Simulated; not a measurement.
# TiPt3: a trial structure relaxed, part 2 of 2

Where does TiPt3 go from the start given, BiF3 (D0_3) type (Fm-3m, No. 225)?

DFT PBE, scalar-relativistic, plane waves, PAW. Earlier steps stand in the parts before.

## Step 4: Relaxing cell and atoms

File input.yaml:

```yaml
crystal:
  lattice:
    - [0.0, 3.1612532647, 3.1612532647]
    - [3.1612532647, 0.0, 3.1612532647]
    - [3.1612532647, 3.1612532647, 0.0]
  atoms:
    - { symbol: Ti, position: [0.0, 0.0, 0.0] }
    - { symbol: Pt, position: [0.5, 0.5, 0.5] }
    - { symbol: Pt, position: [0.25, 0.25, 0.25] }
    - { symbol: Pt, position: [0.75, 0.75, 0.75] }
basis:
  ecutwfc: 420
kpoints:
  mp_grid: { grid: [12, 12, 12] }
hamiltonian:
  xc: pbe
scf:
  occupations: { method: gaussian, width: 0.1 }
output:
  forces: true
  stress: true
  eigenvalues: true
relax:
  adjacent_minimum: "off"
  f_tol: 0.01
  max_steps: 80
  cell: { stress_tol: 0.05 }
```

On the command line:

```console
dft run input.yaml --threads 1 --pin off --max-ram 2560MiB --backend cpu --events-out ev --progress --plain --runs-dir out
```

The program printed:

```text
Warning: RAYON_NUM_THREADS=1 ignored (pool sized by the plan → 1); use --threads N
Engine: dft, aarch64-unknown-linux-gnu
Pseudopotentials: kind: paw
Pseudopotential: Ti, paw, valence charge 12, recommended cutoff 420 eV (normal), Ti.paw
Pseudopotential: Pt, paw, valence charge 18, recommended cutoff 420 eV (normal), Pt.paw
Functional definition: PBE
  parameter kappa = 0.804
  parameter beta = 0.06672455060314922
  exchange = pbe_x(kappa = kappa, mu = beta*pi^2/3)
  correlation = pbe_c(beta = beta)
Crystal: 4 atoms, lattice volume = 63.184 Å³
Basis set: ecut = 420 eV, 1243 PW (Γ), exchange–correlation on 60×60×60 points (8 copies of the dense FFT grid, shifted against one another)
Bands: 40, of which v1, the nominal top of the filled ones, is band 33 counted from 1 (32 counted from 0)
Symmetry: 48 space group operations
Space group: Fm-3m (ITA 225), of the structure as read, at distance tolerance 4.0e-5 Å
k-points: 72 of 1728
Non-local potential: Ti, projectors of the file, l = 0: 3, l = 1: 2, l = 2: 3, l = 3: 1
Non-local potential: Pt, projectors of the file, l = 0: 3, l = 1: 2, l = 2: 2, l = 3: 1
PAW form: soft (Blöchl's): semilocal exchange-correlation on the pseudo side does not see the compensation charge
PAW one-centre angular grid: Ti, 590 points (default); XC on 64 Gauss nodes
PAW one-centre angular grid: Pt, 590 points (default); XC on 64 Gauss nodes
Initial density: superposition of atomic densities (neutral atoms: chi_scale 0, normalization atom), corrected by the library's trained network
Initial wavefunctions: pseudopotential atomic-orbital guess
Functional: x = pbe(κ = 0.804, μ = 0.2195149727645171), c = pbe(β = 0.06672455060314922)
SCF iter   1: F=—  HF=-40071.002282 eV  |F-HF|=—  |Δ(HF+E_count)|=         —  Δρ=8.61e-3  dr2=7.47e-2  ethr=1.77e-3  ⟨swp⟩=5.0  Hψ=8900  notcnv=0
preconditioner: auto → Kerker (q_TF=auto, 2.748 Å⁻¹)  [metal: Δε(μ)=0.005 eV  Ē_g=5.527 eV  σ=0.100 eV  W_gap=0.03  n_scr=14 (ndim 8)  ℏωp=27.2 eV  f_vac=0.000  D(μ)=2.40/eV (n_scr^D=14)]
SCF iter   2: F=—  HF=-40070.999087 eV  |F-HF|=—  |Δ(HF+E_count)|=   3.19e-3  Δρ=4.15e-3  dr2=1.88e-2  ethr=1.13e-4  ⟨swp⟩=1.0  Hψ=3457  notcnv=0
SCF iter   3: F=—  HF=-40070.997316 eV  |F-HF|=—  |Δ(HF+E_count)|=   1.77e-3  Δρ=7.85e-4  dr2=3.49e-4  ethr=2.84e-5  ⟨swp⟩=2.0  Hψ=3506  notcnv=0
SCF iter   4: F=—  HF=-40070.997259 eV  |F-HF|=—  |Δ(HF+E_count)|=   5.74e-5  Δρ=1.33e-4  dr2=1.60e-5  ethr=5.29e-7  ⟨swp⟩=2.5  Hψ=4723  notcnv=0
SCF iter   5: F=—  HF=-40070.997254 eV  |F-HF|=—  |Δ(HF+E_count)|=   5.02e-6  Δρ=3.26e-5  dr2=3.93e-7  ethr=2.43e-8  ⟨swp⟩=2.1  Hψ=3604  notcnv=0
SCF iter   6: F=-40070.997254 eV  HF=-40070.997254 eV  |F-HF|=1.16e-8  |Δ(HF+E_count)|=   6.98e-8  Δρ=6.02e-6  dr2=2.23e-8  ethr=1.52e-10  ⟨swp⟩=7.1  Hψ=10825  notcnv=0
SCF 1 converged in 6 iterations: F = -40070.997254 eV  dr2 = 2.23e-8
relax step   1: F+E_penalty+E_count = -40070.99725365 eV  Δ(F+E_penalty+E_count) = +0.000e0 eV  max|allowed force component| = 2.082e-17 eV/Å  Δτ_max = 0.0000 Å  P = -0.058 GPa  Ω = 63.184 Å³  (6 SCF iters, dr2 threshold 1.00e-7 eV, accepted)
Crystal: 4 atoms, lattice volume = 63.137 Å³
Initial density: handed on by an earlier stage of this run
Initial wavefunctions: those handed on with the density
iter 1 solved again at ethr=1.29e-7 eV; its pass at ethr=3.10e-3 eV (dr2=8.49e-5 eV) is discarded
SCF iter   1: F=—  HF=-40070.997284 eV  |F-HF|=—  |Δ(HF+E_count)|=         —  Δρ=2.60e-4  dr2=8.57e-5  ethr=1.29e-7  ⟨swp⟩=1.0  Hψ=8787  notcnv=0
preconditioner: auto → Kerker (q_TF=auto, 2.749 Å⁻¹)  [metal: Δε(μ)=0.007 eV  Ē_g=5.516 eV  σ=0.100 eV  W_gap=0.04  n_scr=14 (ndim 8)  ℏωp=27.2 eV  f_vac=0.000  D(μ)=2.58/eV (n_scr^D=14)]
SCF iter   2: F=—  HF=-40070.997273 eV  |F-HF|=—  |Δ(HF+E_count)|=   1.06e-5  Δρ=1.44e-4  dr2=2.83e-5  ethr=1.29e-7  ⟨swp⟩=1.0  Hψ=2880  notcnv=0
SCF iter   3: F=—  HF=-40070.997262 eV  |F-HF|=—  |Δ(HF+E_count)|=   1.10e-5  Δρ=1.64e-5  dr2=2.17e-7  ethr=4.29e-8  ⟨swp⟩=1.0  Hψ=2880  notcnv=0
SCF iter   4: F=—  HF=-40070.997265 eV  |F-HF|=—  |Δ(HF+E_count)|=   2.37e-6  Δρ=4.08e-6  dr2=9.85e-9  ethr=3.28e-10  ⟨swp⟩=2.2  Hψ=4635  notcnv=0
iter 5 did not close the SCF: its close was put off for the readings that it lacked (scf_convergence_deferred on its scf_iter line)
SCF iter   5: F=-40070.997265 eV  HF=-40070.997265 eV  |F-HF|=2.11e-10  |Δ(HF+E_count)|=  8.51e-10  Δρ=1.02e-6  dr2=5.86e-10  ethr=1.49e-11  ⟨swp⟩=2.7  Hψ=5146  notcnv=0
SCF iter   6: F=-40070.997265 eV  HF=-40070.997265 eV  |F-HF|=7.28e-12  |Δ(HF+E_count)|=  3.64e-11  Δρ=1.75e-7  dr2=1.86e-11  ethr=1.00e-12  ⟨swp⟩=1.4  Hψ=7947  notcnv=0
SCF 2 converged in 6 iterations: F = -40070.997265 eV  dr2 = 1.86e-11
relax step   2: F+E_penalty+E_count = -40070.99726461 eV  Δ(F+E_penalty+E_count) = -1.096e-5 eV  max|allowed force component| = 2.452e-16 eV/Å  Δτ_max = 0.0000 Å  P = +0.102 GPa  Ω = 63.137 Å³  energy of the carried Pulay correction = +1.731e-5 eV  (6 SCF iters, dr2 threshold 8.43e-9 eV, rejected (line search))
Crystal: 4 atoms, lattice volume = 63.167 Å³
iter 1 solved again at ethr=5.33e-8 eV; its pass at ethr=3.10e-3 eV (dr2=3.52e-5 eV) is discarded
SCF iter   1: F=—  HF=-40070.997270 eV  |F-HF|=—  |Δ(HF+E_count)|=         —  Δρ=1.68e-4  dr2=3.56e-5  ethr=5.33e-8  ⟨swp⟩=1.0  Hψ=8787  notcnv=0
preconditioner: auto → Kerker (q_TF=auto, 2.748 Å⁻¹)  [metal: Δε(μ)=0.010 eV  Ē_g=5.515 eV  σ=0.100 eV  W_gap=0.06  n_scr=14 (ndim 8)  ℏωp=27.2 eV  f_vac=0.000  D(μ)=2.57/eV (n_scr^D=14)]
SCF iter   2: F=—  HF=-40070.997262 eV  |F-HF|=—  |Δ(HF+E_count)|=   8.41e-6  Δρ=9.23e-5  dr2=1.16e-5  ethr=5.33e-8  ⟨swp⟩=1.0  Hψ=2880  notcnv=0
SCF iter   3: F=—  HF=-40070.997264 eV  |F-HF|=—  |Δ(HF+E_count)|=   2.29e-6  Δρ=1.06e-5  dr2=9.84e-8  ethr=1.75e-8  ⟨swp⟩=1.0  Hψ=2880  notcnv=0
SCF iter   4: F=—  HF=-40070.997263 eV  |F-HF|=—  |Δ(HF+E_count)|=   9.79e-7  Δρ=2.57e-6  dr2=3.27e-9  ethr=1.49e-10  ⟨swp⟩=2.2  Hψ=4556  notcnv=0
SCF iter   5: F=—  HF=-40070.997263 eV  |F-HF|=—  |Δ(HF+E_count)|=  2.11e-10  Δρ=6.57e-7  dr2=2.55e-10  ethr=4.96e-12  ⟨swp⟩=2.2  Hψ=4737  notcnv=0
SCF iter   6: F=-40070.997263 eV  HF=-40070.997263 eV  |F-HF|=7.28e-12  |Δ(HF+E_count)|=  2.91e-11  Δρ=1.13e-7  dr2=8.53e-12  ethr=1.00e-12  ⟨swp⟩=4.0  Hψ=8954  notcnv=0
SCF 3 converged in 6 iterations: F = -40070.997263 eV  dr2 = 8.53e-12
relax step   3: F+E_penalty+E_count = -40070.99726307 eV  Δ(F+E_penalty+E_count) = -9.419e-6 eV  max|allowed force component| = 1.827e-16 eV/Å  Δτ_max = 0.0000 Å  P = -0.000 GPa  Ω = 63.167 Å³  energy of the carried Pulay correction = +6.294e-6 eV  (6 SCF iters, accepted)
Initial wavefunctions: pseudopotential atomic-orbital guess (no wavefunctions were taken with the density)
iter 1 solved again at ethr=1.06e-8 eV; its pass at ethr=3.10e-3 eV (dr2=7.00e-6 eV) is discarded
SCF iter   1: F=—  HF=-40070.997270 eV  |F-HF|=—  |Δ(HF+E_count)|=         —  Δρ=7.50e-7  dr2=4.38e-10  ethr=1.06e-8  ⟨swp⟩=3.9  Hψ=17807  notcnv=0
preconditioner: auto → Kerker (q_TF=auto, 2.748 Å⁻¹)  [metal: Δε(μ)=0.009 eV  Ē_g=5.514 eV  σ=0.100 eV  W_gap=0.05  n_scr=14 (ndim 8)  ℏωp=27.2 eV  f_vac=0.000  D(μ)=2.58/eV (n_scr^D=14)]
SCF iter   2: F=—  HF=-40070.997259 eV  |F-HF|=—  |Δ(HF+E_count)|=   1.03e-5  Δρ=3.17e-7  dr2=3.94e-11  ethr=1.00e-12  ⟨swp⟩=2.6  Hψ=5817  notcnv=0
iter 3 did not close the SCF: its close was put off for the readings that it lacked (scf_convergence_deferred on its scf_iter line)
SCF iter   3: F=-40070.997259 eV  HF=-40070.997259 eV  |F-HF|=0.00e0  |Δ(HF+E_count)|=    0.00e0  Δρ=2.02e-7  dr2=1.72e-11  ethr=1.00e-12  ⟨swp⟩=1.0  Hψ=2880  notcnv=0
iter 4 did not close the SCF: its close was put off for the readings that it lacked (scf_convergence_deferred on its scf_iter line)
SCF iter   4: F=-40070.997259 eV  HF=-40070.997259 eV  |F-HF|=1.46e-11  |Δ(HF+E_count)|=  7.28e-12  Δρ=1.85e-8  dr2=1.90e-13  ethr=1.00e-12  ⟨swp⟩=1.0  Hψ=2880  notcnv=0
iter 5 did not close the SCF: its close was put off for the readings that it lacked (scf_convergence_deferred on its scf_iter line)
SCF iter   5: F=-40070.997259 eV  HF=-40070.997259 eV  |F-HF|=2.18e-11  |Δ(HF+E_count)|=    0.00e0  Δρ=4.15e-9  dr2=7.76e-15  ethr=1.00e-12  ⟨swp⟩=1.0  Hψ=2880  notcnv=0
iter 6 did not close the SCF: its close was put off for the readings that it lacked (scf_convergence_deferred on its scf_iter line)
SCF iter   6: F=-40070.997259 eV  HF=-40070.997259 eV  |F-HF|=1.46e-11  |Δ(HF+E_count)|=  1.46e-11  Δρ=6.16e-10  dr2=1.31e-16  ethr=1.00e-12  ⟨swp⟩=1.0  Hψ=2880  notcnv=0
SCF iter   7: F=-40070.997259 eV  HF=-40070.997259 eV  |F-HF|=7.28e-12  |Δ(HF+E_count)|=  7.28e-12  Δρ=1.45e-10  dr2=1.49e-17  ethr=1.00e-12  ⟨swp⟩=1.0  Hψ=6048  notcnv=0
SCF 4 converged in 7 iterations: F = -40070.997259 eV  dr2 = 1.49e-17
relax step   4: F+E_penalty+E_count = -40070.99725947 eV  Δ(F+E_penalty+E_count) = +3.594e-6 eV  max|allowed force component| = 1.827e-16 eV/Å  Δτ_max = 0.0000 Å  P = -0.000 GPa  Ω = 63.167 Å³  stress off target by 1.21e-4 GPa  SCF on the basis re-selected at this cell (its energy is not comparable with the rows above)  (7 SCF iters)
basis re-selected at this cell: Δ(F+E_penalty+E_count) = +3.594e-6 eV, ΔP = +0.000 GPa vs the last step (what re-selecting the basis moved, of the pressure what is left beyond the Pulay correction that the steps carried, after the strain that the cell walked since its last selection, with what the two solves' SCF thresholds leave and, on support functions, any second-order correction that the steps lacked; it is no measure of the basis error at this ecutwfc). This SCF's stress stands 1.21e-4 GPa from its target on what of the cell is left free (relax.cell.stress_tol is 5.00e-2 GPa) and its largest allowed force component is 1.83e-16 eV/Å (relax.f_tol is 1.00e-2 eV/Å): within both
SCF converged after 7 iterations
Free energy (F): -40070.997259 eV
Harris-Foulkes:  -40070.997259 eV  (|F-HF|=7.28e-12)
Internal energy: -40070.984372 eV  (E = F + TS)
E sigma→0 (E₀):  -40070.990816 eV
Entropy (-TS):   -0.012888 eV (-3.222 meV/atom)
Fermi energy:    20.343490 eV
--- Per-component energies (eV) ---
  E_band       = -621.386306
  E_kinetic    = 2186.179651
  E_local      = -5513.402835  (includes V_loc(G=0)·N_el)
  E_nonlocal   = 605.440914
  E_hartree    = 2084.321210
  E_xc         = -884.256522
  E_vxc        = -1032.330296  (∫ρ·V_xc dr)
  E_paw        = -29408.977842  (= ΣΔE_a)
  E_vpaw       = -1035.916857  (= ΣTr[D̂ρ^β])
  E_aug_tail   = 0.000699  (compensation charges beyond the density's cutoff)
  E_ewald      = -9140.289646
  E_smearing   = -0.012888  (= −TS)
  E_closure    = 0.000000  (closes the sum)
  Σ components = -40070.997259   (vs F -40070.997259, Δ=0.00e0)
--- Forces (eV/Å), atoms counted from 1 ---
  atom   1  Ti    -0.00000000     0.00000000    -0.00000000
  atom   2  Pt     0.00000000     0.00000000    -0.00000000
  atom   3  Pt     0.00000000     0.00000000     0.00000000
  atom   4  Pt    -0.00000000    -0.00000000    -0.00000000
  max |Σ_I F_I| component: 2.78e-17 eV/Å
--- Stress (GPa, compression-positive) ---
       -0.000121       0.000000       0.000000
        0.000000      -0.000121       0.000000
       -0.000000       0.000000      -0.000121
  P = ⅓ Tr σ = -0.0001 GPa (-0.001 kbar)
--- Band table (eV; the first three rows and the last of 72) ---
  k-point 0: bands = ["-77.9780", "-77.9726", "-77.6284", "-37.2435", "-32.2307", "-32.2307", "-32.2307", "-32.2183", "-32.2183", "-32.2183", "-31.8398", "-31.8398", "-31.8398", "-13.4702", "-13.4702", "-13.4702", "11.2189", "14.4924", "14.4924", "15.8916", "15.8916", "15.8916", "16.3542", "16.3542", "16.3542", "17.9769", "17.9769", "17.9769", "19.3182", "19.3182", "19.4167", "19.4167", "21.9347", "21.9347", "21.9347", "22.1101", "22.1101", "24.8620", "27.1275", "28.0226"]
  k-point 1: bands = ["-77.9779", "-77.9727", "-77.6285", "-37.2436", "-32.2378", "-32.2329", "-32.2329", "-32.2166", "-32.2166", "-32.2100", "-31.8408", "-31.8392", "-31.8392", "-13.4706", "-13.4702", "-13.4702", "11.3218", "14.5486", "14.5486", "15.7295", "15.8685", "15.8685", "16.3792", "16.3792", "16.4619", "17.9312", "17.9312", "17.9598", "19.2959", "19.2959", "19.4328", "19.4328", "21.6158", "21.8884", "21.8884", "22.0777", "22.0777", "24.9927", "26.8438", "28.0365"]
  k-point 2: bands = ["-77.9775", "-77.9729", "-77.6286", "-37.2439", "-32.2454", "-32.2376", "-32.2376", "-32.2138", "-32.2138", "-32.1996", "-31.8435", "-31.8374", "-31.8374", "-13.4716", "-13.4701", "-13.4701", "11.6223", "14.7123", "14.7123", "15.4743", "15.8230", "15.8230", "16.4301", "16.4301", "16.5420", "17.7898", "17.7898", "17.9288", "19.2453", "19.2453", "19.4743", "19.4743", "20.8344", "21.7462", "21.7462", "22.0036", "22.0036", "25.2047", "26.2727", "27.7344"]
  k-point 71: bands = ["-77.9748", "-77.9748", "-77.6294", "-37.2457", "-32.2856", "-32.2388", "-32.2375", "-32.2375", "-32.1774", "-32.1774", "-31.8445", "-31.8445", "-31.8216", "-13.4728", "-13.4728", "-13.4687", "14.4152", "14.4152", "14.4901", "14.9829", "15.9961", "16.4327", "16.4327", "16.9012", "16.9012", "17.0784", "17.1993", "18.3223", "19.0259", "19.0259", "19.3771", "19.4948", "20.2377", "20.5561", "20.5561", "21.9378", "21.9378", "22.0560", "22.4068", "22.4462"]
--- Relaxed structure (3 steps of the walk, 2 accepted, 1 SCFs on fresh bases) ---
  F+E_penalty+E_count = -40070.99725947 eV   max|allowed force component| = 1.827e-16 eV/Å   (the final SCF, on the basis selected at the relaxed cell)
  cell:  # Å, volume = 63.1670 Å³
    - [-3.184607520559744e-35, 3.160968330003714, 3.160968330003714]
    - [3.160968330003714, -2.4839938660366e-34, 3.160968330003714]
    - [3.160968330003714, 3.160968330003714, -1.4012273090462871e-34]
  atoms:
    - { symbol: Ti, position: [-7.139412646183443e-37, -9.519216861577945e-36, -2.697111444113753e-36] }
    - { symbol: Pt, position: [0.5, 0.5, 0.5] }
    - { symbol: Pt, position: [0.25, 0.25, 0.25] }
    - { symbol: Pt, position: [0.7499999999999999, 0.7499999999999999, 0.7499999999999999] }
```

Run time: 38 s. Hardware: 1 thread of Arm Neoverse V1, shared host; peak memory 0.43 GiB.

Step by step:

| step | energy from step 1 (eV/cell) | largest force component (eV/Å) | pressure (GPa) | volume (Å³) |
| --- | --- | --- | --- | --- |
| 1 | 0.0000 | 0.0000 | -0.06 | 63.18 |
| 2 | 0.0000 | 0.0000 | 0.10 | 63.14 |
| 3 | 0.0000 | 0.0000 | 0.00 | 63.17 |
| 4 | 0.0000 | 0.0000 | 0.00 | 63.17 |

Step 1 is the start. Step 4 repeats the geometry before it on a plane-wave basis chosen anew for that cell, so its energy need not be comparable with the rows above. Step 2 was tried and not accepted.

Lengths and angles in the start's conventional setting:

|  | before | after | change |
| --- | --- | --- | --- |
| a (Å) | 6.323 | 6.322 | 0.0 % |
| b (Å) | 6.323 | 6.322 | 0.0 % |
| c (Å) | 6.323 | 6.322 | 0.0 % |
| volume (Å³/atom) | 15.80 | 15.79 | 0.0 % |
| shortest distance (Å) | 2.738 | 2.737 | 0.0 % |
| space group (0.01 Å) | Fm-3m | Fm-3m | same |

The run keeps the 48 symmetry operations of the start, so it could not have lowered the symmetry.

## Step 5: Results

This closing draws on all 2 parts. Changes of volume or cell count from the first structure of part 1.

Formation energies count from the elements, computed with the same settings in runs not shown here.

| quantity | value |
| --- | --- |
| cell (conventional) | a = 6.322 Å, b = 6.322 Å, c = 6.322 Å, α = 90.00°, β = 90.00°, γ = 90.00° |
| space group | Fm-3m (No. 225) |
| volume | 15.79 Å³/atom |
| gap on the mesh | none (metal) |
| formation energy from the elements | -0.568 eV/atom |

The space group stayed Fm-3m, and from the first guess the volume went from 16.17 to 15.79 Å³/atom. With -0.57 eV/atom it lies under the elements, which doesn't yet make it stable against other compounds of them. Spin-orbit coupling is left out for Pt.
